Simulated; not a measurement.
Crystal: MoSe.

```xyz
2
Lattice="0.0000 2.8929 2.8929 2.8929 0.0000 2.8929 2.8929 2.8929 0.0000" Properties=species:S:1:pos:R:3 pbc="T T T"
Mo    0.0000    0.0000    0.0000
Se    2.8929    2.8929    2.8929
```

The cell was built by a generator and needn't be a form met in nature.

```yaml
Program: an electronic-structure code
Task: relaxation of cell and atoms
Functional: PBEsol0
Potentials_or_basis: built-in PAW
Cutoff: "420 eV (not typed: the program's choice for these potentials)"
k_mesh: 4 × 4 × 4
Occupations: fermi-dirac, width 0.05 eV
Spin: no spin polarisation
```

At the start: volume 24.21 Å³/atom.

**Question.** Where does the relaxation end?

**Answer.** It ends after 6 steps and the volume is 16.61 Å³/atom (-31.4 %); space group Fm-3m (No. 225, to 0.05 Å).

The path:
| step | energy change (eV) | largest force (eV/Å) | volume (Å³) |
| --- | --- | --- | --- |
| 1 | 0.0000 | 0.0000 | 48.42 |
| 2 | -1.0875 | 0.0000 | 41.68 |
| 3 | -1.7779 | 0.0000 | 35.59 |
| 4 | -1.8293 | 0.0000 | 31.89 |
| 5 | -1.8609 | 0.0000 | 33.21 |
| 6 | -1.8591 | 0.0000 | 33.21 |

Final structure:
```
Mo Se
1.0
     0.00000    2.55133    2.55133
     2.55133    0.00000    2.55133
     2.55133    2.55133    0.00000
Mo Se
1 1
Direct
  0.00000 0.00000 0.00000
  0.50000 0.50000 0.50000
```

Caveat: the k mesh is coarse (spacing up to 0.47 Å⁻¹), so the values aren't converged, least of all with exact exchange; the volume moved by over 15 %; the plane-wave basis is chosen anew once the cell has moved, so the energies of steps on either side of that aren't comparable; the PAW data sets come from PBE, with cores solved anew for the run's functional, which leaves a small shift of forces and pressure.

Time and hardware: a run of the PBEsol0 cell relaxation behind this (2 atoms in its input) took 93 s on 2 threads of Intel Xeon Platinum 8259CL (Skylake/Cascade Lake), with a peak memory of 0.89 GiB. Command: `dft run input.yaml --threads 2 --pin off --max-ram 5632MiB --backend cpu --events-out ev --progress --plain --runs-dir out`. The host was shared, and the program was a development build.
